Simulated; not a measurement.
# NaTlS2: how the settings move a single-point run

Aim: see which settings change the result for NaTlS2, by how much, and at what cost. The cell is built on a prototype (ordering on wurtzite) and needn't be the phase found in nature.

Computed with an electronic-structure code (reference: DFT, PBEsol, plane waves, PAW, unless a step's input says otherwise).

3 further runs of the same task are left out: 2 for a known fault of the program, 1 that didn't finish.

**1. The structure to begin with**

Symmetry: P3m1, No. 156, trigonal system. Conventional cell: a = 4.231 Å, b = 4.231 Å, c = 7.336 Å, α = 90.00°, β = 90.00°, γ = 120.00°. Around Na (site symmetry 3m) lie 4 S at 2.63 to 2.85 Å. Around Tl (site symmetry 3m) lie 4 S at 2.39 to 2.69 Å. Around S (site symmetry 3m) lie 3 Tl at 2.69 Å and 1 Na at 2.85 Å. S (site symmetry 3m) is surrounded by 1 Tl at 2.39 Å and 3 Na at 2.63 Å.

Structure file:

```
Na Tl S
1.0
     4.23112    0.00000    0.00000
    -2.11556    3.66426    0.00000
     0.00000    0.00000    7.33620
Na Tl S
1 1 2
Direct
  0.33333 0.66667 0.98851
  0.66667 0.33333 0.52961
  0.33333 0.66667 0.37632
  0.66667 0.33333 0.85556
```

**2. Baseline**

Input file input.yaml:

```yaml
crystal:
  lattice:
    - [4.2311230403, 0.0, 0.0]
    - [-2.1155615201, 3.6642600395, 0.0]
    - [0.0, 0.0, 7.336196124]
  atoms:
    - { symbol: Na, position: [0.3333333333, 0.6666666667, -0.011488165] }
    - { symbol: Tl, position: [0.6666666667, 0.3333333333, 0.5296057462] }
    - { symbol: S, position: [0.3333333333, 0.6666666667, 0.3763231478] }
    - { symbol: S, position: [0.6666666667, 0.3333333333, 0.8555592712] }
kpoints:
  mp_grid: { grid: [6, 6, 2] }
hamiltonian:
  xc: pbesol
scf:
  occupations: { method: fermi_dirac, width: 0.02 }
  n_extra_bands: 5
output:
  forces: true
  stress: true
  eigenvalues: true
```

Run with:

```console
$ dft run input.yaml --threads 4 --pin off --max-ram 3686MiB --backend cpu --events-out ev --progress --plain --runs-dir out
```

The program printed, cut to the lines that bear on the results:

```text
Warning: RAYON_NUM_THREADS=4 ignored (pool sized by the plan → 4); use --threads N
scf.n_extra_bands = 5 over 17 filled bands (N_el = 34.0): the run solves 22 bands
[...]
Pseudopotentials: kind: paw
Pseudopotential: Na, paw, valence charge 9, recommended cutoff 420 eV (normal), Na.paw
Pseudopotential: Tl, paw, valence charge 13, recommended cutoff 420 eV (normal), Tl.paw
Pseudopotential: S, paw, valence charge 6, recommended cutoff 420 eV (normal), S.paw
Functional definition: PBEsol
[...]
Crystal: 4 atoms, lattice volume = 113.740 Å³
Basis set: ecut = 420 eV, 2251 PW (Γ), exchange–correlation on 60×60×100 points (8 copies of the dense FFT grid, shifted against one another)
Bands: 22, of which v1, the nominal top of the filled ones, is band 17 counted from 1 (16 counted from 0)
Symmetry: 6 space group operations
Space group: P3m1 (ITA 156), of the structure as read, at distance tolerance 4.8e-5 Å
k-points: 14 of 72 (time reversal used)
[...]
SCF iter   1: F=—  HF=-14543.113719 eV  |F-HF|=—  |Δ(HF+E_count)|=         —  Δρ=3.78e-3  dr2=3.35e-2  ethr=1.77e-3  ⟨swp⟩=6.6  Hψ=1644  notcnv=0
[...]
SCF iter   7: F=-14543.103728 eV  HF=-14543.103728 eV  |F-HF|=3.71e-8  |Δ(HF+E_count)|=   8.65e-7  Δρ=6.07e-6  dr2=2.38e-8  ethr=2.94e-10  ⟨swp⟩=9.3  Hψ=1400  notcnv=0
[...]
SCF converged after 7 iterations
Free energy (F): -14543.103728 eV
[...]
E sigma→0 (E₀):  -14543.102918 eV
Entropy (-TS):   -0.001620 eV (-0.405 meV/atom)
Fermi energy:    3.428365 eV
[...]
--- Forces (eV/Å), atoms counted from 1 ---
  atom   1  Na     0.00000000    -0.00000000    -0.01736564
  atom   2  Tl     0.00000000     0.00000000    -0.07294179
  atom   3  S      0.00000000    -0.00000000     0.10202491
  atom   4  S      0.00000000     0.00000000    -0.01174230
[...]
--- Stress (GPa, compression-positive) ---
       -0.509851       0.000000       0.000000
        0.000000      -0.509851       0.000000
        0.000000       0.000000      -0.254375
  P = ⅓ Tr σ = -0.4247 GPa (-4.247 kbar)
--- Band table (eV; the first three rows and the last of 14) ---
  k-point 0: bands = ["-46.3722", "-18.4730", "-18.4660", "-18.4660", "-9.2196", "-8.6711", "-7.6460", "-7.6460", "-7.4856", "-7.4856", "-6.5681", "-1.7134", "1.9712", "1.9712", "2.4655", "3.0722", "3.4067", "3.4067", "7.5910", "8.6749", "8.6749", "9.9384"]
[...]
```

Run time: 1.3 s. Hardware: 4 threads of an x86-64 CPU, shared host; peak memory 0.49 GiB.

**3. Changing settings: ecutrho_ratio 12**

Edit input.yaml of step 2 so:

```diff
@@ -17,2 +17,3 @@
   n_extra_bands: 5
+  max_iter: 92
 output:
@@ -21 +22,3 @@
   eigenvalues: true
+basis:
+  ecutrho_ratio: 12
```

Run with:

```console
$ dft run input.yaml --threads 4 --pin off --max-ram 3686MiB --backend cpu --events-out ev --progress --plain --runs-dir out
```

The program printed, cut to the lines that bear on the results:

```text
Warning: RAYON_NUM_THREADS=4 ignored (pool sized by the plan → 4); use --threads N
scf.n_extra_bands = 5 over 17 filled bands (N_el = 34.0): the run solves 22 bands
[...]
Pseudopotentials: kind: paw
Pseudopotential: Na, paw, valence charge 9, recommended cutoff 420 eV (normal), Na.paw
Pseudopotential: Tl, paw, valence charge 13, recommended cutoff 420 eV (normal), Tl.paw
Pseudopotential: S, paw, valence charge 6, recommended cutoff 420 eV (normal), S.paw
Functional definition: PBEsol
[...]
Crystal: 4 atoms, lattice volume = 113.740 Å³
Basis set: ecut = 420 eV, 2251 PW (Γ), exchange–correlation on 100×100×180 points (8 copies of the dense FFT grid, shifted against one another)
Bands: 22, of which v1, the nominal top of the filled ones, is band 17 counted from 1 (16 counted from 0)
Symmetry: 6 space group operations
Space group: P3m1 (ITA 156), of the structure as read, at distance tolerance 4.8e-5 Å
[...]
SCF iter   1: F=—  HF=-14543.113660 eV  |F-HF|=—  |Δ(HF+E_count)|=         —  Δρ=3.78e-3  dr2=3.35e-2  ethr=1.77e-3  ⟨swp⟩=6.6  Hψ=1644  notcnv=0
[...]
SCF iter   7: F=-14543.103723 eV  HF=-14543.103723 eV  |F-HF|=4.45e-8  |Δ(HF+E_count)|=   9.93e-7  Δρ=6.11e-6  dr2=2.28e-8  ethr=2.94e-10  ⟨swp⟩=9.3  Hψ=1398  notcnv=0
[...]
SCF converged after 7 iterations
Free energy (F): -14543.103723 eV
[...]
E sigma→0 (E₀):  -14543.102913 eV
Entropy (-TS):   -0.001620 eV (-0.405 meV/atom)
Fermi energy:    3.428370 eV
[...]
--- Forces (eV/Å), atoms counted from 1 ---
  atom   1  Na     0.00000000    -0.00000000    -0.01735814
  atom   2  Tl     0.00000000     0.00000000    -0.07294974
  atom   3  S      0.00000000    -0.00000000     0.10201854
  atom   4  S      0.00000000    -0.00000000    -0.01173847
[...]
--- Stress (GPa, compression-positive) ---
       -0.509839       0.000000       0.000000
        0.000000      -0.509839       0.000000
        0.000000       0.000000      -0.254372
  P = ⅓ Tr σ = -0.4247 GPa (-4.247 kbar)
--- Band table (eV; the first three rows and the last of 14) ---
[... band rows left out ...]
[...]
```

Run time: 1.6 s. Hardware: 4 threads of an x86-64 CPU, shared host; peak memory 0.66 GiB.

Changing the numerical grids hardly moves the energy: 0.0 meV/atom.

**4. Changing settings: occupations.method cold, occupations.width 0.001**

Edit input.yaml of step 2 so:

```diff
@@ -15,3 +15,3 @@
 scf:
-  occupations: { method: fermi_dirac, width: 0.02 }
+  occupations: { method: cold, width: 0.001 }
   n_extra_bands: 5
```

Run with:

```console
$ dft run input.yaml --threads 4 --pin off --max-ram 3686MiB --backend cpu --events-out ev --progress --plain --runs-dir out
```

The program printed, cut to the lines that bear on the results:

```text
Warning: RAYON_NUM_THREADS=4 ignored (pool sized by the plan → 4); use --threads N
scf.n_extra_bands = 5 over 17 filled bands (N_el = 34.0): the run solves 22 bands
[...]
Pseudopotentials: kind: paw
Pseudopotential: Na, paw, valence charge 9, recommended cutoff 420 eV (normal), Na.paw
Pseudopotential: Tl, paw, valence charge 13, recommended cutoff 420 eV (normal), Tl.paw
Pseudopotential: S, paw, valence charge 6, recommended cutoff 420 eV (normal), S.paw
Functional definition: PBEsol
[...]
Crystal: 4 atoms, lattice volume = 113.740 Å³
Basis set: ecut = 420 eV, 2251 PW (Γ), exchange–correlation on 60×60×100 points (8 copies of the dense FFT grid, shifted against one another)
Bands: 22, of which v1, the nominal top of the filled ones, is band 17 counted from 1 (16 counted from 0)
Symmetry: 6 space group operations
Space group: P3m1 (ITA 156), of the structure as read, at distance tolerance 4.8e-5 Å
[...]
Free energy (F): -14543.102521 eV
[...]
E sigma→0 (E₀):  -14543.102518 eV
Entropy (-TS):   -0.000009 eV (-0.002 meV/atom)
Fermi energy:    3.406910 eV
Step filling:    the computed levels leave a gap of 0.0000 eV = 0.0 smearing widths at the electron count; against every level under it full and every level over it empty, smearing changes F+E_penalty+E_count by -9.12e-3 meV and its σ→0 estimate by -6.08e-3 meV
[...]
--- Forces (eV/Å), atoms counted from 1 ---
  atom   1  Na     0.00000000    -0.00000000    -0.01735665
  atom   2  Tl     0.00000000     0.00000000    -0.07264432
  atom   3  S      0.00000000    -0.00000000     0.10168271
  atom   4  S      0.00000000     0.00000000    -0.01158633
[...]
--- Stress (GPa, compression-positive) ---
       -0.510354       0.000000       0.000000
        0.000000      -0.510354       0.000000
        0.000000       0.000000      -0.254661
  P = ⅓ Tr σ = -0.4251 GPa (-4.251 kbar)
--- Band table (eV; the first three rows and the last of 14) ---
[... band rows left out ...]
[...]
```

Run time: 1.8 s. Hardware: 4 threads of an x86-64 CPU, shared host; peak memory 0.49 GiB.

Changing the smearing leaves the energy as it was (+0.1 meV/atom). Cost: 13 SCF cycles against 7, 1.8 s against 1.3 s.

**5. Variant: mp_grid.shift [0.5, 0.5, 0.5]**

Edit input.yaml of step 2 so:

```diff
@@ -11,3 +11,3 @@
 kpoints:
-  mp_grid: { grid: [6, 6, 2] }
+  mp_grid: { grid: [6, 6, 2], shift: [0.5, 0.5, 0.5] }
 hamiltonian:
```

Run with:

```console
$ dft run input.yaml --threads 4 --pin off --max-ram 3686MiB --backend cpu --events-out ev --progress --plain --runs-dir out
```

The program printed, cut to the lines that bear on the results:

```text
Warning: crystal.symmetry: narrowed to the stabiliser of the k-point mesh — unitary ops 6 → 2; excluded 4 operations that carry a point of the 6×6×2 mesh (shift [0.5, 0.5, 0.5]) off the mesh (the run samples exactly the mesh kpoints.mp_grid names, as under crystal.symmetry.detect: false, [...]
Warning: RAYON_NUM_THREADS=4 ignored (pool sized by the plan → 4); use --threads N
scf.n_extra_bands = 5 over 17 filled bands (N_el = 34.0): the run solves 22 bands
[...]
Pseudopotentials: kind: paw
Pseudopotential: Na, paw, valence charge 9, recommended cutoff 420 eV (normal), Na.paw
Pseudopotential: Tl, paw, valence charge 13, recommended cutoff 420 eV (normal), Tl.paw
Pseudopotential: S, paw, valence charge 6, recommended cutoff 420 eV (normal), S.paw
Functional definition: PBEsol
[...]
Crystal: 4 atoms, lattice volume = 113.740 Å³
Basis set: ecut = 420 eV, 2251 PW (Γ), exchange–correlation on 60×60×100 points (8 copies of the dense FFT grid, shifted against one another)
Bands: 22, of which v1, the nominal top of the filled ones, is band 17 counted from 1 (16 counted from 0)
Symmetry: 2 space group operations
k-points: 21 of 72 (time reversal used)
[...]
SCF iter   1: F=—  HF=-14543.112926 eV  |F-HF|=—  |Δ(HF+E_count)|=         —  Δρ=4.13e-3  dr2=4.93e-2  ethr=1.77e-3  ⟨swp⟩=6.6  Hψ=2501  notcnv=0
[...]
SCF iter   7: F=-14543.098837 eV  HF=-14543.098837 eV  |F-HF|=1.50e-7  |Δ(HF+E_count)|=   5.41e-7  Δρ=6.85e-6  dr2=7.98e-8  ethr=2.94e-10  ⟨swp⟩=7.6  Hψ=2383  notcnv=0
[...]
SCF converged after 7 iterations
Free energy (F): -14543.098837 eV
[...]
E sigma→0 (E₀):  -14543.098835 eV
Entropy (-TS):   -0.000004 eV (-0.001 meV/atom)
Fermi energy:    3.622190 eV
[...]
--- Forces (eV/Å), atoms counted from 1 ---
  atom   1  Na    -0.00087290     0.00050397    -0.04718025
  atom   2  Tl    -0.00328973     0.00189933     0.02906724
  atom   3  S      0.00288231    -0.00166410     0.07778878
  atom   4  S      0.00128059    -0.00073935    -0.05974089
[...]
--- Stress (GPa, compression-positive) ---
       -0.537366       0.018148      -0.004305
        0.018148      -0.516410       0.002486
       -0.004305       0.002486      -0.433621
  P = ⅓ Tr σ = -0.4958 GPa (-4.958 kbar)
--- Band table (eV; the first three rows and the last of 21) ---
[... band rows left out ...]
[...]
```

Wall time 1.8 s (4 threads of an x86-64 CPU, shared host); peak memory 0.49 GiB.

Changing the k-point mesh moves the energy by +1.2 meV/atom, and a gap of 0.37 eV opens on the mesh and the largest force goes from 0.10 to 0.08 eV/Å. The energy is not variational in the mesh, so the sign tells nothing. A gap read on a mesh depends on which points the mesh holds, and a coarse mesh shifts the density too. Cost: 1.8 s against 1.3 s.

(Part 1 of 2 ends here.)
